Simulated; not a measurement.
# MgNi3P (element-swapped structure): how the settings move a single-point run, part 2 of 2

Aim: see which settings change the result for MgNi3P (element-swapped structure), by how much, and at what cost.

Reference level DFT r2SCAN, plane waves, PAW, scalar-relativistic, no spin polarisation. Earlier steps stand in the parts before.

### Step 4. Changing settings: eigensolver.kind davidson, dispersion d3bjatm, basis.precision f64

File input.yaml:

```yaml
crystal:
  lattice:
    - [4.03025973, 0.0, 0.0]
    - [0.0, 4.03025973, 0.0]
    - [0.0, 0.0, 4.03025973]
  atoms:
    - { symbol: Mg, position: [0.0, 0.0, 0.0] }
    - { symbol: P, position: [0.5, 0.5, 0.5] }
    - { symbol: Ni, position: [0.0, 0.5, 0.5] }
    - { symbol: Ni, position: [0.5, 0.0, 0.5] }
    - { symbol: Ni, position: [0.5, 0.5, 0.0] }
  symmetry: { tolerance: 0.0003 }
kpoints:
  mp_grid: { grid: [5, 5, 5], shift: [0, 0, 0] }
magnetization:
  spin_polarized: false
scf:
  occupations: { method: tetrahedron }
  eigensolver: { kind: davidson }
hamiltonian:
  pseudopotentials: { kind: paw }
  xc: r2scan
  dispersion: d3bjatm
basis:
  ecutwfc: 500
  precision: f64
output:
  forces: true
  stress: true
  eigenvalues: true
```

Command:

```sh
$ dft run input.yaml --threads 1 --pin off --max-ram 2560MiB --backend cpu --events-out ev --progress --plain --runs-dir out
```

The log of the run:

```text
Warning: output.forces, output.stress, relax.cell or npt_langevin: where a Kohn–Sham band that disperses or a degenerate level is filled in part under the method tetrahedron, the forces or the stress that this run publishes need not agree with its energy (scf.occupations.method in the input reference, under Limitations); prefer a smearing scheme for the forces or the stress
Warning: RAYON_NUM_THREADS=1 ignored (pool sized by the plan → 1); use --threads N
band count auto-derived: 43 (N_el = 69.0; filled up to band 35; 42 by the electrons, moments and atoms)
Engine: dft, aarch64-unknown-linux-gnu
Pseudopotentials: kind: paw
Pseudopotential: Mg, paw, valence charge 10, recommended cutoff 500 eV (meta_gga), Mg.paw
Pseudopotential: P, paw, valence charge 5, recommended cutoff 500 eV (meta_gga), P.paw
Pseudopotential: Ni, paw, valence charge 18, recommended cutoff 500 eV (meta_gga), Ni.paw
Functional definition: r2SCAN
  parameter k0 = 0.174
  parameter k1 = 0.065
  parameter a1 = 4.9479
  exchange = r2scan_x(k0 = k0, k1 = k1, a1 = a1)
  correlation = r2scan_c
davidson cushion auto → on  (no smearing: the cushion is to keep the highest requested band from converging to the state above it; pin scf.eigensolver.cushion to override)
Crystal: 5 atoms, lattice volume = 65.463 Å³
Basis set: ecut = 500 eV, 1647 PW (Γ), exchange–correlation on 120×120×120 points (64 copies of the dense FFT grid, shifted against one another)
Bands: 43, of which v1, the nominal top of the filled ones, is band 35 counted from 1 (34 counted from 0)
Symmetry: 48 space group operations
Space group: Pm-3m (ITA 221), of the structure as read, at distance tolerance 1.2e-3 Å
k-points: 10 of 125
Non-local potential: Mg, projectors of the file, l = 0: 3, l = 1: 2, l = 2: 1
Non-local potential: P, projectors of the file, l = 0: 2, l = 1: 2, l = 2: 2
Non-local potential: Ni, projectors of the file, l = 0: 3, l = 1: 2, l = 2: 3, l = 3: 1
PAW form: soft (Blöchl's): semilocal exchange-correlation on the pseudo side does not see the compensation charge
PAW frozen core: Mg, regenerated for the run's functional (the file was generated under x = pbe(κ = 0.804, μ = 0.2195149727645171), c = pbe(β = 0.06672455060314922))
PAW frozen core: P, regenerated for the run's functional (the file was generated under x = pbe(κ = 0.804, μ = 0.2195149727645171), c = pbe(β = 0.06672455060314922))
PAW frozen core: Ni, regenerated for the run's functional (the file was generated under x = pbe(κ = 0.804, μ = 0.2195149727645171), c = pbe(β = 0.06672455060314922))
PAW one-centre angular grid: Mg, 302 points (default); XC on 224 Gauss nodes
PAW one-centre angular grid: P, 302 points (default); XC on 160 Gauss nodes
PAW one-centre angular grid: Ni, 590 points (default); XC on 160 Gauss nodes
Initial density: superposition of atomic densities (neutral atoms: chi_scale 0, normalization atom), corrected by the library's trained network
Initial wavefunctions: pseudopotential atomic-orbital guess
Functional: x = r2scan, c = r2scan; τ floored in thin density (d = 2e-4 eV/Å³)
SCF iter   1: F=—  HF=-20222.794861 eV  |F-HF|=—  |Δ(HF+E_count)|=         —  Δρ=2.49e-2  dr2=2.72e-1  dr2_τ=2.03e-1  ethr=1.77e-3  ⟨swp⟩=8.2  Hψ=2175  notcnv=1
preconditioner: auto → Kerker (q_TF=auto, 2.752 Å⁻¹)  [metal: no gap  n_scr=26 (ndim 8)  ℏωp=27.9 eV  f_vac=0.000]
SCF iter   2: F=—  HF=-20223.002134 eV  |F-HF|=—  |Δ(HF+E_count)|=   2.07e-1  Δρ=1.05e-2  dr2=3.01e-2  dr2_τ=2.57e-3  ethr=3.94e-4  ⟨swp⟩=3.1  Hψ=1215  notcnv=0  defer=2
SCF iter   3: F=—  HF=-20222.993262 eV  |F-HF|=—  |Δ(HF+E_count)|=   8.87e-3  Δρ=8.12e-3  dr2=3.46e-2  dr2_τ=1.19e-4  ethr=4.36e-5  ⟨swp⟩=3.5  Hψ=1276  notcnv=0  defer=1
iter 4 solved again at ethr=4.12e-6 eV; its pass at ethr=4.36e-5 eV (dr2=2.84e-3 eV) is discarded
SCF iter   4: F=—  HF=-20222.988771 eV  |F-HF|=—  |Δ(HF+E_count)|=   4.49e-3  Δρ=1.93e-3  dr2=2.85e-3  dr2_τ=7.62e-5  ethr=4.12e-6  ⟨swp⟩=2.1  Hψ=1901  notcnv=0
SCF iter   5: F=—  HF=-20222.988768 eV  |F-HF|=—  |Δ(HF+E_count)|=   2.73e-6  Δρ=7.32e-4  dr2=5.47e-4  dr2_τ=9.16e-6  ethr=4.12e-6  ⟨swp⟩=3.0  Hψ=1007  notcnv=0
SCF iter   6: F=—  HF=-20222.988831 eV  |F-HF|=—  |Δ(HF+E_count)|=   6.27e-5  Δρ=7.31e-4  dr2=3.31e-4  dr2_τ=8.93e-7  ethr=7.92e-7  ⟨swp⟩=3.0  Hψ=1123  notcnv=0
SCF iter   7: F=—  HF=-20222.988833 eV  |F-HF|=—  |Δ(HF+E_count)|=   2.36e-6  Δρ=9.07e-5  dr2=4.61e-6  dr2_τ=1.38e-7  ethr=4.79e-7  ⟨swp⟩=3.0  Hψ=1004  notcnv=0
SCF iter   8: F=—  HF=-20222.988835 eV  |F-HF|=—  |Δ(HF+E_count)|=   2.09e-6  Δρ=8.66e-5  dr2=3.07e-6  dr2_τ=5.66e-8  ethr=6.67e-9  ⟨swp⟩=4.0  Hψ=1490  notcnv=0
SCF iter   9: F=-20222.988833 eV  HF=-20222.988833 eV  |F-HF|=7.35e-9  |Δ(HF+E_count)|=   1.92e-6  Δρ=1.12e-5  dr2=6.83e-8  dr2_τ=1.36e-9  ethr=4.45e-9  ⟨swp⟩=2.4  Hψ=954  notcnv=0
SCF 1 converged in 9 iterations: F = -20222.988833 eV  dr2 = 6.83e-8
  Residual-converged pass: ⟨swp⟩=4.0  Hψ=1263  notcnv=0  max |occ|·‖R‖ = 6.4e-6 eV (tolerance 6.7e-6 eV)  dr2=6.26e-8  dr2_τ=1.38e-9  dr2_onsite=9.37e-9  max |Δocc| = 7.3e-11
SCF converged after 9 iterations
Stability not checked: this state was not tested for a lower state beside it, because cold or Methfessel-Paxton smearing, or corrected tetrahedra, fill the levels in a way that the test cannot read (fill_not_monotonic; see scf.lower_state_search)
Free energy (F): -20222.988833 eV
Harris-Foulkes:  -20222.988833 eV  (|F-HF|=7.35e-9)
Internal energy: -20222.991615 eV  (E = F + TS)
E sigma→0 (E₀):  -20222.988833 eV
Entropy (-TS):   0.002782 eV (0.556 meV/atom)
Fermi energy:    13.358669 eV
--- Per-component energies (eV) ---
  E_band       = -1452.416921
  E_kinetic    = 1014.421417
  E_local      = -14085.021048  (includes V_loc(G=0)·N_el)
  E_nonlocal   = 2067.645545
  E_hartree    = 5872.861183
  E_xc         = -325.400432
  E_vxc        = -462.085632  (∫ρ·V_xc dr)
  E_paw        = -5822.620261  (= ΣΔE_a)
  E_vpaw       = -1765.953487  (= ΣTr[D̂ρ^β])
  E_aug_tail   = 0.000676  (compensation charges beyond the density's cutoff)
  E_vtau       = 32.824730  (kinetic-family band-sum trace: ∫τ·v_τ [+ j·A + Jᵃ·Aᵃ] dr)
  E_ewald      = -8943.028229
  E_disp       = -0.833208  (pairwise vdW)
  E_core_change = -1.017256  (= ΣΔE_core)
  E_smearing   = 0.002782  (= −TS)
  E_closure    = 0.000000  (closes the sum)
  Σ components = -20222.988833   (vs F -20222.988833, Δ=0.00e0)
--- Forces (eV/Å), atoms counted from 1 ---
  atom   1  Mg    -0.00000000     0.00000000    -0.00000000
  atom   2  P      0.00000000     0.00000000     0.00000000
  atom   3  Ni     0.00000000     0.00000000    -0.00000000
  atom   4  Ni    -0.00000000    -0.00000000    -0.00000000
  atom   5  Ni     0.00000000    -0.00000000     0.00000000
  max |Σ_I F_I| component: 1.26e-28 eV/Å
--- Stress (GPa, compression-positive) ---
       10.887033       0.000000       0.000000
       -0.000000      10.887033       0.000000
        0.000000       0.000000      10.887033
  P = ⅓ Tr σ = 10.8870 GPa (108.870 kbar)
--- Band table (eV; the first three rows and the last of 10) ---
  k-point 0: bands = ["-93.5140", "-93.5106", "-93.5106", "-65.3507", "-52.9665", "-52.9665", "-52.9665", "-52.2208", "-52.2208", "-52.2208", "-52.2164", "-52.2164", "-52.2164", "-30.4505", "-30.4505", "-30.4505", "-1.0660", "7.4775", "9.2612", "9.2612", "9.2612", "9.5549", "9.5549", "9.5549", "10.4878", "10.4878", "10.6679", "10.6679", "11.8869", "11.8869", "11.8869", "12.1891", "12.1891", "12.1891", "12.6608", "16.4369", "16.6829", "16.6829", "18.9735", "18.9735", "18.9735", "23.6559", "23.6559"]
  k-point 1: bands = ["-93.5137", "-93.5107", "-93.5106", "-65.3507", "-52.9669", "-52.9664", "-52.9664", "-52.2210", "-52.2204", "-52.2204", "-52.2169", "-52.2169", "-52.2165", "-30.4509", "-30.4505", "-30.4505", "-0.8352", "7.0874", "8.3479", "8.8298", "8.8298", "9.6028", "9.9353", "9.9353", "10.4158", "10.6658", "10.7094", "11.3273", "11.8359", "11.8726", "11.8726", "12.1893", "12.4506", "12.4506", "12.5500", "16.4115", "16.8591", "17.1228", "18.8013", "18.8013", "19.6051", "21.3944", "22.0040"]
  k-point 2: bands = ["-93.5130", "-93.5110", "-93.5106", "-65.3506", "-52.9675", "-52.9663", "-52.9663", "-52.2215", "-52.2194", "-52.2194", "-52.2181", "-52.2181", "-52.2166", "-30.4516", "-30.4505", "-30.4505", "-0.3855", "5.7096", "8.4990", "8.4990", "8.9068", "9.6856", "9.8361", "10.1604", "10.1604", "10.6827", "11.1632", "11.4864", "11.7481", "11.8296", "11.8296", "12.1896", "12.2646", "13.0168", "13.0168", "16.1814", "17.3734", "17.4605", "18.0438", "18.0438", "19.1170", "21.8671", "21.8671"]
  k-point 9: bands = ["-93.5114", "-93.5110", "-93.5110", "-65.3506", "-52.9976", "-52.9523", "-52.9523", "-52.2328", "-52.2325", "-52.2325", "-52.2056", "-52.2056", "-52.2053", "-30.4513", "-30.4513", "-30.4513", "1.0875", "5.9172", "5.9172", "6.0407", "9.6627", "10.5488", "10.7465", "10.7465", "10.9407", "10.9407", "11.2153", "11.3543", "11.3543", "11.3764", "12.1551", "12.1551", "12.4040", "12.8384", "12.8384", "14.2586", "14.2586", "14.7102", "17.7582", "22.1135", "22.1135", "22.6312", "25.2912"]
```

It took 5.8 s on 1 thread of Arm Neoverse V2, shared host; peak memory 0.44 GiB.

The energy moves by -166.6 meV/atom, nearly all of it the dispersion term itself (-166.6 meV/atom); that offset belongs to the model and is no gain or loss of stability; the pressure goes from 11.9 to 10.9 GPa.

### Step 5. Changing settings: n_extra_bands 4, preconditioner kerker_dos

File input.yaml:

```yaml
crystal:
  lattice:
    - [4.03025973, 0.0, 0.0]
    - [0.0, 4.03025973, 0.0]
    - [0.0, 0.0, 4.03025973]
  atoms:
    - { symbol: Mg, position: [0.0, 0.0, 0.0] }
    - { symbol: P, position: [0.5, 0.5, 0.5] }
    - { symbol: Ni, position: [0.0, 0.5, 0.5] }
    - { symbol: Ni, position: [0.5, 0.0, 0.5] }
    - { symbol: Ni, position: [0.5, 0.5, 0.0] }
  symmetry: { tolerance: 0.0003 }
kpoints:
  mp_grid: { grid: [5, 5, 5], shift: [0, 0, 0] }
magnetization:
  spin_polarized: false
scf:
  occupations: { method: tetrahedron }
  n_extra_bands: 4
  mixing: { preconditioner: kerker_dos }
hamiltonian:
  pseudopotentials: { kind: paw }
  xc: r2scan
basis:
  ecutwfc: 500
output:
  forces: true
  stress: true
  eigenvalues: true
  write_density: true
  write_potential: true
  elf: true
  volumetric_format: npy
```

Command:

```sh
$ dft run input.yaml --threads 1 --pin off --max-ram 2560MiB --backend cpu --events-out ev --progress --plain --runs-dir out
```

The log of the run (excerpt; [...] marks lines left out):

```text
Warning: output.forces, output.stress, relax.cell or npt_langevin: where a Kohn–Sham band that disperses or a degenerate level is filled in part under the method tetrahedron, the forces or the stress that this run publishes need not agree with its energy (scf.occupations.method in the [...]
Warning: RAYON_NUM_THREADS=1 ignored (pool sized by the plan → 1); use --threads N
scf.n_extra_bands = 4 over 35 filled bands (N_el = 69.0): the run solves 39 bands
[...]
[... 5 set-up lines as earlier in the session ...]
[...]
Crystal: 5 atoms, lattice volume = 65.463 Å³
Basis set: ecut = 500 eV, 1647 PW (Γ), exchange–correlation on 120×120×120 points (64 copies of the dense FFT grid, shifted against one another)
[...]
SCF iter  10: F=-20222.155624 eV  HF=-20222.155624 eV  |F-HF|=1.87e-8  |Δ(HF+E_count)|=   8.56e-7  Δρ=7.96e-6  dr2=2.92e-8  dr2_τ=2.61e-10  ethr=1.45e-10  ⟨swp⟩=8.4  Hψ=2900  notcnv=0
[...]
SCF converged after 10 iterations
Stability not checked: this state was not tested for a lower state beside it, because cold or Methfessel-Paxton smearing, or corrected tetrahedra, fill the levels in a way that the test cannot read (fill_not_monotonic; see scf.lower_state_search)
Free energy (F): -20222.155624 eV
[...]
E sigma→0 (E₀):  -20222.155624 eV
Entropy (-TS):   0.002782 eV (0.556 meV/atom)
Fermi energy:    13.358648 eV
[...]
--- Forces (eV/Å), atoms counted from 1 ---
  atom   1  Mg    -0.00000000    -0.00000000     0.00000000
  atom   2  P      0.00000000    -0.00000000     0.00000000
  atom   3  Ni     0.00000000     0.00000000     0.00000000
  atom   4  Ni     0.00000000    -0.00000000     0.00000000
  atom   5  Ni     0.00000000     0.00000000    -0.00000000
[...]
--- Stress (GPa, compression-positive) ---
       11.879496       0.000000       0.000000
       -0.000000      11.879496       0.000000
        0.000000       0.000000      11.879496
  P = ⅓ Tr σ = 11.8795 GPa (118.795 kbar)
--- Band table (eV; the first three rows and the last of 10) ---
[...]
```

It took 4.7 s on 1 thread of Arm Neoverse V2, shared host; peak memory 0.43 GiB.

Energy and cycle count are those of the reference, so the change (band count and mixing) left the result and the number of cycles as they were.

### Step 6. Changing settings: mixing.algorithm anderson, mixing.beta 0.1, ecutwfc 400 eV, xc_grid 3

File input.yaml:

```yaml
crystal:
  lattice:
    - [4.03025973, 0.0, 0.0]
    - [0.0, 4.03025973, 0.0]
    - [0.0, 0.0, 4.03025973]
  atoms:
    - { symbol: Mg, position: [0.0, 0.0, 0.0] }
    - { symbol: P, position: [0.5, 0.5, 0.5] }
    - { symbol: Ni, position: [0.0, 0.5, 0.5] }
    - { symbol: Ni, position: [0.5, 0.0, 0.5] }
    - { symbol: Ni, position: [0.5, 0.5, 0.0] }
  symmetry: { tolerance: 0.0003 }
kpoints:
  mp_grid: { grid: [5, 5, 5], shift: [0, 0, 0] }
magnetization:
  spin_polarized: false
scf:
  occupations: { method: tetrahedron }
  mixing: { algorithm: anderson, beta: 0.1 }
hamiltonian:
  pseudopotentials: { kind: paw }
  xc: r2scan
basis:
  ecutwfc: "400 eV"
  xc_grid: 3
output:
  forces: true
  stress: true
  eigenvalues: true
```

Command:

```sh
$ dft run input.yaml --threads 1 --pin off --max-ram 2560MiB --backend cpu --events-out ev --progress --plain --runs-dir out
```

The log of the run (excerpt; [...] marks lines left out):

```text
Warning: output.forces, output.stress, relax.cell or npt_langevin: where a Kohn–Sham band that disperses or a degenerate level is filled in part under the method tetrahedron, the forces or the stress that this run publishes need not agree with its energy (scf.occupations.method in the [...]
Warning: basis.ecutwfc = 400 eV is below the records' recommended 500 eV, and the density's cutoff is lower with it unless basis.ecutrho_ratio is high enough to keep the records' density cutoff: compare with a run at a higher cutoff
Warning: RAYON_NUM_THREADS=1 ignored (pool sized by the plan → 1); use --threads N
band count auto-derived: 43 (N_el = 69.0; filled up to band 35; 42 by the electrons, moments and atoms)
[...]
[... 5 set-up lines as earlier in the session ...]
[...]
Crystal: 5 atoms, lattice volume = 65.463 Å³
[...]
SCF iter  20: F=-20222.126410 eV  HF=-20222.126410 eV  |F-HF|=1.33e-8  |Δ(HF+E_count)|=   2.15e-7  Δρ=1.90e-5  dr2=4.51e-8  dr2_τ=4.59e-9  ethr=9.94e-11  ⟨swp⟩=4.0  Hψ=1455  notcnv=0
[...]
SCF converged after 20 iterations
Stability not checked: this state was not tested for a lower state beside it, because cold or Methfessel-Paxton smearing, or corrected tetrahedra, fill the levels in a way that the test cannot read (fill_not_monotonic; see scf.lower_state_search)
Free energy (F): -20222.126410 eV
[...]
E sigma→0 (E₀):  -20222.126410 eV
Entropy (-TS):   0.002782 eV (0.556 meV/atom)
Fermi energy:    13.363654 eV
[...]
--- Forces (eV/Å), atoms counted from 1 ---
  atom   1  Mg    -0.00000000     0.00000000    -0.00000000
  atom   2  P      0.00000000    -0.00000000     0.00000000
  atom   3  Ni     0.00000000    -0.00000000    -0.00000000
  atom   4  Ni     0.00000000    -0.00000000     0.00000000
  atom   5  Ni     0.00000000    -0.00000000    -0.00000000
[...]
--- Stress (GPa, compression-positive) ---
       11.907188       0.000000       0.000000
       -0.000000      11.907188       0.000000
        0.000000       0.000000      11.907188
  P = ⅓ Tr σ = 11.9072 GPa (119.072 kbar)
--- Band table (eV; the first three rows and the last of 10) ---
[...]
```

Run time: 5.5 s. Hardware: 1 thread of Arm Neoverse V2, shared host; peak memory 0.35 GiB.

Changing the mixing, cutoff and numerical grids moves the energy by +5.8 meV/atom. The log warns that the cutoff is under what these potentials recommend, so the shift holds truncation error.

### Step 7. All runs together

What follows sums up all 2 parts.

```
                                                                                                                                              run     ending                                              energy change  pressure (GPa)  gap (eV)  force (eV/Å)  cycles   time
                                                                                                                                        reference  converged                                                          0            11.9      0.00          0.00      10  4.7 s
1: occupations.method tetrahedron_uncorrected, preconditioner resta, hubbard.sites [{species: Ni, l: d, u_eff: 8.0}], hubbard.double_counting fll  converged  +1.85 eV/atom (σ→0) (U changed: no physical gain or loss)            10.5      0.00          0.00      10  6.5 s
                                                                            2: eigensolver.kind davidson, dispersion d3bjatm, basis.precision f64  converged           -166.6 meV/atom (offset of the dispersion model)            10.9      0.00          0.00       9  5.8 s
                                                                                                    3: n_extra_bands 4, preconditioner kerker_dos  converged                                               0.0 meV/atom            11.9      0.00          0.00      10  4.7 s
                                                                         4: mixing.algorithm anderson, mixing.beta 0.1, ecutwfc 400 eV, xc_grid 3  converged                                              +5.8 meV/atom            11.9      0.00          0.00      20  5.5 s
```

Times don't compare one to one where runs were asked for different outputs or read a saved state (see the inputs); cycles may leave out searches for a lower state.

Residual by cycle in the longest SCF loop of each run; runs are numbered as in the table. The quantity is the density residual dr2, in eV.

```
cycle  reference    run 1    run 2    run 3    run 4
    1      0.278     20.2    0.272    0.276    0.266
    3     0.0355    0.187   0.0346   0.0356   0.0172
    4    0.00272    0.521  0.00285  0.00259  0.00724
    6     2.8e-4  0.00198   3.3e-4   2.8e-4   0.0011
    8     3.2e-6   1.9e-5   3.1e-6   3.3e-6   8.5e-5
   10     1.9e-8   3.7e-9        -   2.9e-8   1.7e-5
   11          -        -        -        -   1.4e-5
   13          -        -        -        -   1.8e-6
   15          -        -        -        -   1.5e-7
   17          -        -        -        -   8.2e-8
   18          -        -        -        -   7.3e-8
   20          -        -        -        -   4.5e-8
```

Of the converged runs whose energies compare with the reference's, «mixing.algorithm anderson, mixing.beta 0.1, ecutwfc 400 eV, xc_grid 3» moves the energy most (+5.8 meV/atom). Run 4 ran under the cutoff that the potentials recommend, as the log warns, so basis error is mixed into its values. A changed U is a change of model: its shifts are not errors of convergence. The reference has no spin polarisation; with Ni present, a magnetic state may lie lower.

The reference has limits of its own: its mesh is coarse for a cell with so small a gap or none; the structure is made up and not relaxed.
